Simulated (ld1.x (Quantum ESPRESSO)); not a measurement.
# Tantalum: generating and testing a PAW potential

Task: generate the file, and judge it by its errors in other configurations, its logarithmic derivatives, its ghosts and its cutoff.

Method: ld1.x (Quantum ESPRESSO) 7.5, LDA (PW92), scalar-relativistic.

### Step 1. The design

Typed settings, in words:

* element: tantalum (Ta, Z = 73)
* type: PAW
* frozen core: [Kr] 4d10 4f14
* valence charge: 13
* reference configuration: 5s2 5p6 5d3 6s1.5 6p0.5
* partial waves: 5s (bound): rcut 1.70, rcutus 1.80 bohr; 6s (bound): rcut 1.70, rcutus 1.80 bohr; 5p (bound): rcut 1.75, rcutus 1.95 bohr; 6p (bound): rcut 1.75, rcutus 1.95 bohr; 5d (bound): rcut 2.10, rcutus 2.75 bohr; 5d channel at 0.1 Ry: rcut 2.10, rcutus 2.75 bohr
* local potential: all-electron potential smoothed inside 1.65 bohr (lloc = -1)
* core correction: Bessel-smoothed model core inside 1.05 bohr
* augmentation charge: PSQ, inside the norm-conserving radii

### Step 2. Generating the potential

Ta.in reads:

```
 &input
   title='Ta', zed=73., rel=1, dft='PW', iswitch=3,
   config='[Xe] 4f14 5d3 6s1.5 6p0.5',
   nld=3, rlderiv=3.00, eminld=-7.0, emaxld=5.0, deld=0.02
 /
 &inputp
   pseudotype=3, lpaw=.true., tm=.true., lloc=-1, rcloc=1.65,
   nlcc=.true., new_core_ps=.true., rcore=1.05,
   which_augfun='PSQ', rmatch_augfun_nc=.true.,
   file_pseudopw='Ta.UPF', file_wfcaegen='ae.wfc', file_wfcncgen='nc.wfc', file_beta='beta', file_chi='chi', file_wfcusgen='us.wfc'
 /
6
5S  1  0   2.00   0.00  1.70  1.80  0.0
6S  2  0   1.50   0.00  1.70  1.80  0.0
5P  2  1   6.00   0.00  1.75  1.95  0.0
6P  3  1   0.50   0.00  1.75  1.95  0.0
5D  3  2   3.00   0.00  2.10  2.75  0.0
5D  3  2   0.00   0.10  2.10  2.75  0.0
 &test
   configts(1)='5s2 5p6 5d3 6s1.5 6p0.5'
 /
```

The run is started by

```
$ ld1.x < Ta.in > Ta.out
```

Output in Ta.out (without the banner and most projector matrices):

```text
     Program LD1 v.7.5
     --------------------------- All-electron run ----------------------------

     Ta
     scalar relativistic calculation

     atomic number is 73.00
     dft =PW   lsd =0 sic =0 latt =0  beta=0.20 tr2=1.0E-14
     Exchange-correlation= PW
                           (   1   4   0   0   0   0   0)
     mesh =1273 r(mesh) = 100.43799 a.u. xmin = -7.00 dx = 0.01250
     1 Ry =  13.60569312 eV, c = 137.03599908

     n l     nl                  e(Ry)          e(Ha)          e(eV)
     1 0     1S 1( 2.00)     -4947.5984     -2473.7992    -67315.5059
     2 0     2S 1( 2.00)      -850.1818      -425.0909    -11567.3132
     2 1     2P 1( 6.00)      -745.3231      -372.6615    -10140.6370
     3 0     3S 1( 2.00)      -194.7676       -97.3838     -2649.9479
     3 1     3P 1( 6.00)      -163.5853       -81.7926     -2225.6913
     4 0     4S 1( 2.00)       -39.7062       -19.8531      -540.2301
     4 1     4P 1( 6.00)       -29.4728       -14.7364      -400.9977
     3 2     3D 1(10.00)      -127.1416       -63.5708     -1729.8495
     5 0     5S 1( 2.00)        -5.4375        -2.7188       -73.9815
     5 1     5P 1( 6.00)        -2.9655        -1.4828       -40.3482
     4 2     4D 1(10.00)       -16.3747        -8.1874      -222.7895
     4 3     4F 1(14.00)        -1.8902        -0.9451       -25.7171
     5 2     5D 1( 3.00)        -0.3280        -0.1640        -4.4632
     6 0     6S 1( 1.50)        -0.4508        -0.2254        -6.1328
     6 1     6P 1( 0.50)        -0.1380        -0.0690        -1.8775

     final scf error:  7.7E-15 reached in  27 iterations

     Etot =  -31190.532561 Ry,  -15595.266281 Ha, -424368.814369 eV

     Ekin =   34266.996520 Ry,   17133.498260 Ha,  466226.238894 eV
     Encl =  -77049.764224 Ry,  -38524.882112 Ha,-1048315.447226 eV
     Eh   =   12203.938923 Ry,    6101.969461 Ha,  166043.047875 eV
     Exc  =    -611.703780 Ry,    -305.851890 Ha,   -8322.653912 eV

     normalization and overlap integrals

     s(1S/1S) =  1.000000  <r> =   0.0187  <r2> =    0.0005  r(max) =   0.0116
     s(2S/2S) =  1.000000  <r> =   0.0790  <r2> =    0.0074  r(max) =   0.0670
     s(2P/2P) =  1.000000  <r> =   0.0706  <r2> =    0.0061  r(max) =   0.0549
     s(3S/3S) =  1.000000  <r> =   0.2050  <r2> =    0.0480  r(max) =   0.1891
     s(3P/3P) =  1.000000  <r> =   0.2050  <r2> =    0.0487  r(max) =   0.1868
     s(4S/4S) =  1.000000  <r> =   0.4590  <r2> =    0.2379  r(max) =   0.4315
     s(4P/4P) =  1.000000  <r> =   0.4880  <r2> =    0.2710  r(max) =   0.4480
     s(3D/3D) =  1.000000  <r> =   0.1857  <r2> =    0.0404  r(max) =   0.1510
     s(5S/5S) =  1.000000  <r> =   1.0994  <r2> =    1.3599  r(max) =   0.9847
     s(5P/5P) =  1.000000  <r> =   1.2938  <r2> =    1.9027  r(max) =   1.1298
     s(4D/4D) =  1.000000  <r> =   0.5233  <r2> =    0.3177  r(max) =   0.4593
     s(4F/4F) =  1.000000  <r> =   0.6394  <r2> =    0.5209  r(max) =   0.4424
     s(5D/5D) =  1.000000  <r> =   2.2103  <r2> =    6.0045  r(max) =   1.5833
     s(6S/6S) =  1.000000  <r> =   3.2428  <r2> =   11.9951  r(max) =   2.7102
     s(6P/6P) =  1.000000  <r> =   4.7698  <r2> =   26.4898  r(max) =   3.7983

     ------------------------ End of All-electron run ------------------------

     --------------------- Generating PAW atomic setup --------------------

      Generating local potential from pseudized AE potential:
      Matching radius rcloc =   1.6500

      Local pseudo, rcloc= 1.665 Estimated cut-off energy=     9.01 Ry

      Computing core charge for nlcc:

       r > 1.06 : true rho core
      Core charge pseudized with two Bessel functions
      Integrated core pseudo-charge :  16.58
      Wfc-us  5S rcutus= 1.794  Estimated cut-off energy=    17.23 Ry
      Wfc-us  6S rcutus= 1.794  Estimated cut-off energy=    34.79 Ry
      Wfc-us  5P rcutus= 1.934  Estimated cut-off energy=    22.62 Ry
      Wfc-us  6P rcutus= 1.934  Estimated cut-off energy=    41.11 Ry
      Wfc-us  5D rcutus= 2.744  Estimated cut-off energy=    15.44 Ry
      Wfc-us  5D rcutus= 2.744  Estimated cut-off energy=    19.35 Ry

     Required augmentation: PSQ   radius:    2.750000

     Q pseudized with Bessel functions
     Expected ecutrho=     103.7188 due to l1=  1   l2=  2

     Estimated PAW energy = -707.820930 Ryd

     The PAW screened D coefficients
     8.48455     4.63867     0.00000     0.00000     0.00000     0.00000
     4.63867     2.17475     0.00000     0.00000     0.00000     0.00000
     0.00000     0.00000     0.93800     0.78462     0.00000     0.00000
     0.00000     0.00000     0.78462     0.26268     0.00000     0.00000
     0.00000     0.00000     0.00000     0.00000    -0.13290    -0.04783
     0.00000     0.00000     0.00000     0.00000    -0.04783    -0.00607

     The PAW descreened D coefficients (US)
     0.98459    -0.40950     0.00000     0.00000     0.00000     0.00000
    -0.40950    -0.60091     0.00000     0.00000     0.00000     0.00000
     0.00000     0.00000     1.28314    -0.05901     0.00000     0.00000
     0.00000     0.00000    -0.05901    -0.55112     0.00000     0.00000
     0.00000     0.00000     0.00000     0.00000     1.34416     1.01554
     0.00000     0.00000     0.00000     0.00000     1.01554     0.74590

     ------------------- End of pseudopotential generation -------------------

     [... the all-electron block is printed once more ...]


     Computing logarithmic derivative in   3.01413
     Computing logarithmic derivative in   3.01413
     Computing the partial wave expansion
     R is outside the sphere for l=    0 j= 0.00
     R is outside the sphere for l=    0 j= 0.00
     R is outside the sphere for l=    1 j= 0.00
     R is outside the sphere for l=    1 j= 0.00
     R is outside the sphere for l=    2 j= 0.00
     R is outside the sphere for l=    2 j= 0.00

     ---------------------- Testing the pseudopotential ----------------------

     Ta
     scalar relativistic calculation

     atomic number is 73.00   valence charge is 13.00
     dft = SLA  PW   NOGX NOGC   lsd =0 sic =0 latt =0  beta=0.20 tr2=1.0E-14
     mesh =1273 r(mesh) = 100.43799 xmin = -7.00 dx = 0.01250

     n l     nl             e AE (Ry)        e PS (Ry)    De AE-PS (Ry)
     1 0     5S   1( 2.00)       -5.43754       -5.43747       -0.00007
     2 1     5P   1( 6.00)       -2.96553       -2.96549       -0.00005
     3 2     5D   1( 3.00)       -0.32804       -0.32802       -0.00002
     2 0     6S   1( 1.50)       -0.45075       -0.45074       -0.00001
     3 1     6P   1( 0.50)       -0.13799       -0.13799       -0.00000

     eps = 8.2E-15  iter =  6

     Etot =  -31190.532561 Ry,  -15595.266281 Ha, -424368.814369 eV
     Etotps =  -707.820920 Ry,    -353.910460 Ha,   -9630.394217 eV

     Ekin =     227.776688 Ry,     113.888344 Ha,    3099.059711 eV
     Encl =    -413.477716 Ry,    -206.738858 Ha,   -5625.650919 eV
     Ehrt =      89.584152 Ry,      44.792076 Ha,    1218.854478 eV
     Ecxc =    -611.704043 Ry,    -305.852021 Ha,   -8322.657487 eV
     (Ecc =     -42.180590 Ry,     -21.090295 Ha,    -573.896170 eV)

     ---------------------- End of pseudopotential test ----------------------
```

It took 3.1 s on 1 thread of Neoverse-V1, shared host. This counts the later configuration tests of the new file too.

Partial waves on a coarse radial grid (AE all-electron, PS pseudo):

```
r (bohr)    5s AE   5s PS
   0.138   0.3966  0.3522
   0.275  -0.3213  0.6728
   0.413  -0.5500  0.9411
   0.550   0.0361  1.1346
   0.688   0.6517  1.2464
   0.825   1.0109  1.2750
   0.963   1.1308  1.2299
   1.100   1.0933  1.1277
   1.238   0.9739  0.9875
   1.375   0.8252  0.8321
   1.513   0.6749  0.6779
   1.650   0.5396  0.5402
   1.788   0.4232  0.4232
   1.925   0.3282  0.3282
   2.062   0.2519  0.2519
   2.200   0.1915  0.1915
   2.338   0.1446  0.1446
   2.475   0.1089  0.1089
   2.613   0.0815  0.0815
   2.750   0.0609  0.0609
   2.888   0.0453  0.0453
   3.025   0.0337  0.0337
   3.162   0.0250  0.0250
   3.300   0.0185  0.0185
   3.438   0.0136  0.0136
   3.575   0.0101  0.0101
```

(Part 1 of 2 ends here.)
